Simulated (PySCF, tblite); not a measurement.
# C₄H₁₀SeSi₂: geometry, infrared bands and NMR shifts

Aim: predict the infrared bands and NMR shifts of C₄H₁₀SeSi₂ (`C=C[Se]/C([SiH3])=C\[SiH3]`).

Programs: tblite 0.8.0 and PySCF 2.14.0, with density-fitted response routines of our own. Each step states its level of theory. These are calculated values for one molecule in the gas phase, unless marked as measured. Atoms count from 0, in the outputs and in this text.

## Step 1: The molecule as given

17 atoms, charge 0, multiplicity 1; geometry from: force field or distance geometry start.

Bonds of the start (Å): C0–C1 1.33, C1–Se2 1.90, Se2–C3 1.92, C3–Si4 1.85, C3–C5 1.33, C5–Si6 1.86, C0–H7 1.09, C0–H8 1.08, C1–H9 1.09, Si4–H10 1.48, Si4–H11 1.47, Si4–H12 1.49, C5–H13 1.08, Si6–H14 1.49, Si6–H15 1.46, Si6–H16 1.46.

## Step 2: Relaxing the molecule with GFN2-xTB

Job settings and geometry (Å):

```
{"job": {"kind": "relax", "xc": "GFN2-xTB", "basis": "xTB"}, "charge": 0, "multiplicity": 1}
C      2.756700    -0.225100     0.646700
C      2.242200    -0.723900    -0.468300
Se     0.720800    -0.032500    -1.364500
C     -0.908100    -0.291200    -0.376600
Si    -1.710700    -1.952400    -0.188600
C     -1.502300     0.730700     0.234200
Si    -0.709400     2.410800     0.076200
H      3.637000    -0.713900     1.070700
H      2.349000     0.633700     1.153400
H      2.723200    -1.600900    -0.889000
H     -2.134500    -2.186500     1.212200
H     -0.819300    -3.057100    -0.582900
H     -2.903400    -2.075900    -1.074300
H     -2.407800     0.590200     0.801600
H      0.754300     2.242900    -0.118200
H     -1.212300     3.062000    -1.129400
H     -0.882600     3.201200     1.285900
```

Run with:

```bash
$ OMP_NUM_THREADS=1 python probes_run.py task.json out
```

This one command runs all jobs of the session in turn.

Log:

```text
step      E/eV     max force
  0    -549.24143    1.697
  1    -549.35747    1.159
  2    -549.46903    0.788
  3    -549.50097    0.717
  4    -549.54017    0.600
  5    -549.57682    0.552
  6    -549.59734    0.378
  7    -549.61693    0.323
  8    -549.63027    0.272
  9    -549.64266    0.302
 10    -549.65504    0.319
 11    -549.66668    0.278
 12    -549.67758    0.275
 13    -549.68887    0.334
 14    -549.69935    0.279
 15    -549.70699    0.235
 16    -549.71183    0.169
 17    -549.71577    0.162
 18    -549.72101    0.182
 19    -549.72708    0.231
 20    -549.73246    0.199
 21    -549.73683    0.150
 22    -549.74122    0.219
 23    -549.74548    0.194
 24    -549.74917    0.156
 25    -549.75231    0.146
 26    -549.75561    0.176
 27    -549.75993    0.223
 28    -549.76608    0.273
 29    -549.77460    0.378
 30    -549.78469    0.386
 31    -549.79398    0.259
 32    -549.80103    0.208
 33    -549.80587    0.143
 34    -549.80979    0.223
 35    -549.81464    0.245
 36    -549.82044    0.223
 37    -549.82558    0.170
 38    -549.82911    0.174
 39    -549.83190    0.264
 40    -549.83506    0.236
 41    -549.83993    0.148
 42    -549.84373    0.136
 43    -549.84679    0.153
 44    -549.85034    0.209
 45    -549.85574    0.232
 46    -549.86234    0.243
 47    -549.86822    0.217
 48    -549.87278    0.208
 49    -549.87646    0.226
 50    -549.88088    0.205
 51    -549.88723    0.294
 52    -549.89398    0.303
 53    -549.90156    0.166
 54    -549.90628    0.155
 55    -549.90908    0.148
 56    -549.91416    0.162
 57    -549.92000    0.227
 58    -549.92242    0.237
 59    -549.92639    0.270
 60    -549.92829    0.135
 61    -549.93130    0.100
 62    -549.93507    0.100
 63    -549.93746    0.096
 64    -549.93940    0.092
 65    -549.94062    0.088
 66    -549.94194    0.084
 67    -549.94337    0.085
 68    -549.94457    0.074
 69    -549.94536    0.068
 70    -549.94599    0.062
 71    -549.94674    0.086
 72    -549.94783    0.086
 73    -549.94954    0.086
 74    -549.95056    0.081
 75    -549.95132    0.063
 76    -549.95205    0.059
 77    -549.95293    0.060
 78    -549.95393    0.070
 79    -549.95489    0.082
 80    -549.95569    0.075
 81    -549.95636    0.067
 82    -549.95699    0.052
 83    -549.95764    0.052
 84    -549.95831    0.058
 85    -549.95897    0.058
 86    -549.95960    0.059
 87    -549.96030    0.050
 88    -549.96095    0.063
 89    -549.96138    0.060
 90    -549.96169    0.050
 91    -549.96200    0.030
 92    -549.96228    0.027
 93    -549.96249    0.028
 94    -549.96263    0.038
 95    -549.96275    0.046
 96    -549.96292    0.050
 97    -549.96314    0.045
 98    -549.96336    0.032
 99    -549.96351    0.029
100    -549.96359    0.022
101    -549.96369    0.024
102    -549.96384    0.029
103    -549.96404    0.030
104    -549.96425    0.027
105    -549.96444    0.033
106    -549.96467    0.041
107    -549.96504    0.055
108    -549.96561    0.067
109    -549.96621    0.067
110    -549.96659    0.044
111    -549.96681    0.027
112    -549.96698    0.039
113    -549.96725    0.050
114    -549.96761    0.055
115    -549.96791    0.035
116    -549.96807    0.022
117    -549.96814    0.019
118    -549.96820    0.020
119    -549.96826    0.023
120    -549.96834    0.022
121    -549.96840    0.018
122    -549.96843    0.014
123    -549.96847    0.016
124    -549.96850    0.015
125    -549.96853    0.014
126    -549.96855    0.012
127    -549.96856    0.008
```

The steps of the relaxation: (not every step is listed)

| step | energy from step 0 (eV) | largest force (eV/Å) |
| --- | --- | --- |
| 0 | 0.0000 | 1.6974 |
| 1 | -0.1160 | 1.1593 |
| 2 | -0.2276 | 0.7881 |
| 3 | -0.2595 | 0.7166 |
| 4 | -0.2987 | 0.5999 |
| 5 | -0.3354 | 0.5523 |
| 6 | -0.3559 | 0.3780 |
| 7 | -0.3755 | 0.3229 |
| 8 | -0.3888 | 0.2720 |
| 19 | -0.4856 | 0.2312 |
| 30 | -0.5433 | 0.3857 |
| 41 | -0.5985 | 0.1479 |
| 52 | -0.6526 | 0.3028 |
| 63 | -0.6960 | 0.0956 |
| 74 | -0.7091 | 0.0814 |
| 85 | -0.7175 | 0.0580 |
| 96 | -0.7215 | 0.0503 |
| 107 | -0.7236 | 0.0549 |
| 118 | -0.7268 | 0.0199 |
| 122 | -0.7270 | 0.0142 |
| 123 | -0.7270 | 0.0158 |
| 124 | -0.7271 | 0.0150 |
| 125 | -0.7271 | 0.0145 |
| 126 | -0.7271 | 0.0116 |
| 127 | -0.7271 | 0.0075 |

Distances of close pairs at the start and the end, largest changes first:

| bond | before (Å) | after (Å) | change (Å) |
| --- | --- | --- | --- |
| C3–Si4 | 1.854 | 1.893 | +0.039 |
| Si4–H12 | 1.491 | 1.464 | -0.027 |
| Se2–C3 | 1.923 | 1.949 | +0.026 |
| C5–Si6 | 1.865 | 1.889 | +0.024 |
| Si6–H14 | 1.486 | 1.465 | -0.022 |
| Si4–H10 | 1.482 | 1.465 | -0.017 |
| C0–H7 | 1.093 | 1.077 | -0.015 |
| Si6–H16 | 1.455 | 1.466 | +0.010 |

The final coordinates are the input of the step that follows.

## Step 3: Infrared spectrum with GFN2-xTB

Job settings and geometry (Å):

```
{"job": {"kind": "ir", "xc": "GFN2-xTB", "basis": "xTB"}, "charge": 0, "multiplicity": 1}
C      2.134827    -0.765374     0.561220
C      2.044388    -0.574653    -0.745108
Se     0.485354    -0.104678    -1.708431
C     -0.813996    -0.240638    -0.262434
Si    -1.468833    -1.995869     0.009963
C     -1.180505     0.863026     0.379663
Si    -0.528843     2.597002     0.011789
H      3.072398    -1.026711     1.022645
H      1.282511    -0.669467     1.213577
H      2.900851    -0.659270    -1.402140
H     -2.253881    -1.994112     1.246813
H     -0.334063    -2.914188     0.111598
H     -2.305223    -2.338760    -1.141189
H     -1.905334     0.748292     1.179639
H      0.922599     2.619139     0.205807
H     -0.879098     2.969043    -1.360065
H     -1.180151     3.499247     0.965667
```

Log:

```text
mode    cm-1     km/mol
  1      23.1      0.34
  2      87.9      0.07
  3      96.8      0.30
  4     104.2      0.84
  5     123.0      0.26
  6     129.9      0.19
  7     143.8      0.57
  8     159.0      0.22
  9     309.8      0.93
 10     317.8      1.11
 11     373.9      3.42
 12     409.6      2.33
 13     522.1      3.64
 14     528.6      0.03
 15     543.8     36.54
 16     555.6     25.13
 17     569.9     79.60
 18     575.6    132.92
 19     759.3    103.33
 20     761.9    127.65
 21     771.0    658.43
 22     775.9     22.10
 23     778.9    163.76
 24     780.9    228.52
 25     795.7    209.85
 26     809.9     59.68
 27     838.0     28.02
 28     842.7     82.45
 29     971.1     22.62
 30     983.9     12.66
 31    1216.0     17.76
 32    1218.3     17.55
 33    1382.1      3.10
 34    1615.4     16.86
 35    1627.3     63.13
 36    2244.9    227.45
 37    2249.3    118.42
 38    2250.7    415.68
 39    2254.5    200.87
 40    2262.5    352.69
 41    2265.9    244.24
 42    2995.6     57.83
 43    3031.0     15.69
 44    3091.6      6.52
 45    3116.6     35.87
```

The strongest bands and the atoms that carry them (share of the mass-weighted mode):

| cm⁻¹ | km/mol | atoms |
| --- | --- | --- |
| 771 | 658.4 | H10 25 %, H11 24 %, H12 22 % |
| 781 | 228.5 | H14 29 %, H11 17 %, H16 10 %, H12 10 % |
| 796 | 209.8 | H16 24 %, H14 22 %, Si6 15 %, H15 12 % |
| 2245 | 227.4 | H16 85 % |
| 2251 | 415.7 | H10 73 %, H14 15 % |
| 2254 | 200.9 | H15 92 % |
| 2262 | 352.7 | H12 88 % |
| 2266 | 244.2 | H11 91 % |

## Step 4: NMR shieldings: PBE0/pcSseg-1

Settings changed since step 3:

```diff
@@ -1,2 +1,2 @@
-{"job": {"kind": "ir", "xc": "GFN2-xTB", "basis": "xTB"}, "charge": 0, "multiplicity": 1}
+{"job": {"kind": "nmr", "xc": "PBE0", "basis": "pcSseg-1"}, "charge": 0, "multiplicity": 1}
 C      2.134827    -0.765374     0.561220
```

With the program's defaults for keys left out, this is: GIAO PBE0/pcSseg-1 NMR shielding, non-relativistic, gas phase.

Log:

```text
coarse grid: 65600 points
cycle   1  E = -3137.8448203917  dE = -5.232e-01  |g| = 7.541e-01  |ddm| = 4.057e+00
cycle   2  E = -3137.8291612807  dE =  1.566e-02  |g| = 6.050e-01  |ddm| = 7.546e-01
cycle   3  E = -3137.8764884495  dE = -4.733e-02  |g| = 2.013e-01  |ddm| = 6.728e-01
cycle   4  E = -3137.8868584650  dE = -1.037e-02  |g| = 5.679e-02  |ddm| = 2.951e-01
cycle   5  E = -3137.8876791238  dE = -8.207e-04  |g| = 1.670e-02  |ddm| = 6.413e-02
cycle   6  E = -3137.8877553028  dE = -7.618e-05  |g| = 2.077e-03  |ddm| = 1.849e-02
cycle   7  E = -3137.8877563697  dE = -1.067e-06  |g| = 1.122e-03  |ddm| = 4.095e-03
final grid: 135480 points
cycle   8  E = -3137.8877598815  dE =  7.165e-07  |g| = 2.034e-03  |ddm| = 3.136e-03
cycle   9  E = -3137.8877569315  dE =  2.950e-06  |g| = 3.917e-03  |ddm| = 5.089e-03
cycle  10  E = -3137.8877609720  dE = -4.040e-06  |g| = 1.579e-04  |ddm| = 3.320e-03
cycle  11  E = -3137.8877609785  dE = -6.502e-09  |g| = 2.840e-05  |ddm| = 1.833e-04
cycle  12  E = -3137.8877609787  dE = -2.124e-10  |g| = 6.346e-06  |ddm| = 3.130e-05
converged SCF energy = -3137.8877609787

GIAO shielding tensors (ppm)
atom      isotropic    diamagn.    paramagn.     s11        s22        s33       span
  0 C       68.047     256.484    -188.437    -41.696     73.031    172.807    214.503
  1 C       44.027     256.250    -212.223    -68.183     54.650    145.615    213.799
  2 Se    1412.760    3001.102   -1588.342   1116.064   1319.192   1803.025    686.961
  3 C       22.552     260.212    -237.660    -97.051     19.974    144.733    241.784
  4 Si     418.154     880.916    -462.762    373.113    414.997    466.351     93.239
  5 C       16.724     257.358    -240.634   -105.332      5.910    149.594    254.927
  6 Si     439.093     880.193    -441.099    425.904    430.055    461.321     35.417
  7 H       26.060      28.792      -2.732     23.025     24.814     30.341      7.316
  8 H       26.372      34.290      -7.917     23.378     24.533     31.206      7.828
  9 H       24.980      30.067      -5.087     22.263     24.022     28.656      6.392
 10 H       27.349      29.520      -2.171     23.628     25.601     32.818      9.190
 11 H       27.335      29.525      -2.190     23.322     27.502     31.182      7.860
 12 H       27.338      29.037      -1.699     23.842     25.795     32.376      8.534
 13 H       23.570      32.434      -8.864     20.877     22.646     27.186      6.309
 14 H       27.572      29.553      -1.981     23.302     28.367     31.048      7.746
 15 H       27.261      29.232      -1.971     22.939     26.989     31.855      8.915
 16 H       27.767      28.688      -0.920     24.464     25.485     33.354      8.890
```

Run time: 44 s. Hardware: 1 thread of Arm Neoverse V1, shared host; peak memory 0.93 GiB.

The references, computed at this level on geometries of the same kind, shield at (ppm): 1H TMS 31.72, 13C TMS 186.9, 29Si TMS 349.2, 77Se Me2Se 1758. Their shielding less the atom's gives the shift. The references are single molecules in the gas phase. Atoms listed in one row are averaged.

| atoms | environment | σ (ppm) | δ (ppm) |
| --- | --- | --- | --- |
| C5 | alkene CH | 16.7 | 170.2 |
| C3 | fully substituted alkene carbon | 22.6 | 164.4 |
| C1 | alkene CH | 44.0 | 142.9 |
| C0 | terminal =CH2 carbon | 68.0 | 118.9 |
| H13 | hydrogen on an alkene CH | 23.57 | 8.15 |
| H9 | hydrogen on an alkene CH | 24.98 | 6.74 |
| H7 | hydrogen on a terminal =CH2 carbon | 26.06 | 5.66 |
| H8 | hydrogen on a terminal =CH2 carbon | 26.37 | 5.34 |
| H10, H11, H12 | hydrogen on a silicon bonded to C | 27.34 | 4.38 |
| H14, H15, H16 | hydrogen on a silicon bonded to C | 27.53 | 4.18 |
| Se2 | selenium bonded to 2 C | 1413 | 346 |
| Si4 | silicon bonded to C, 3 H | 418.2 | -69.0 |
| Si6 | silicon bonded to C, 3 H | 439.1 | -89.9 |

Charges from the same density, by scheme (e):

| atoms | Mulliken | IAO | Hirshfeld | ESP fit |
| --- | --- | --- | --- | --- |
| C0 | -0.14 | -0.33 | -0.11 | -0.38 |
| C1 | -0.27 | -0.28 | -0.08 | -0.27 |
| Se2 | 0.03 | 0.22 | 0.10 | -0.04 |
| C3 | -0.54 | -0.37 | -0.10 | -0.09 |
| Si4 | 0.59 | 0.60 | 0.29 | 0.23 |
| C5 | -0.27 | -0.39 | -0.12 | -0.10 |
| Si6 | 0.55 | 0.59 | 0.29 | 0.30 |

Mayer bond orders: C0–C1 1.91, C1–Se2 1.03, Se2–C3 1.04, C3–Si4 0.82, C3–C5 1.87, C5–Si6 0.86.

## Step 5: Results

| quantity | value |
| --- | --- |
| strongest single infrared mode (GFN2-xTB) | 771 cm⁻¹, 658 km/mol |
| zero-point energy (GFN2-xTB) | 69.0 kcal/mol |
| 13C shifts against TMS (PBE0/pcSseg-1) | 170.2, 164.4, 142.9, 118.9 ppm |
| 1H shifts against TMS (PBE0/pcSseg-1, means over atoms taken as alike) | 8.15, 6.74, 5.66, 5.34, 4.38, 4.18 ppm |
| 77Se shifts against Me2Se (PBE0/pcSseg-1) | 346 ppm |
| 29Si shifts against TMS (PBE0/pcSseg-1) | -69.0, -89.9 ppm |

Relaxing lowered the energy by 0.727 eV in 127 steps; the close pair that moved most is C3–Si4, from 1.854 to 1.893 Å. No mode is imaginary among the 45: a minimum at this level. The strongest single mode, at 771 cm⁻¹, has its largest shares on H10, H11 and H12 (the list is cut at 3 atoms). GFN2-xTB is a fitted tight-binding method: band positions and strengths are rough. Its intensities can rank the bands wrongly. At PBE0/pcSseg-1: The largest span, 687 ppm, is at Se2, where the paramagnetic term is -1588 ppm. Spin-orbit coupling is left out, which matters for shieldings and couplings at and beside the heavy atoms.
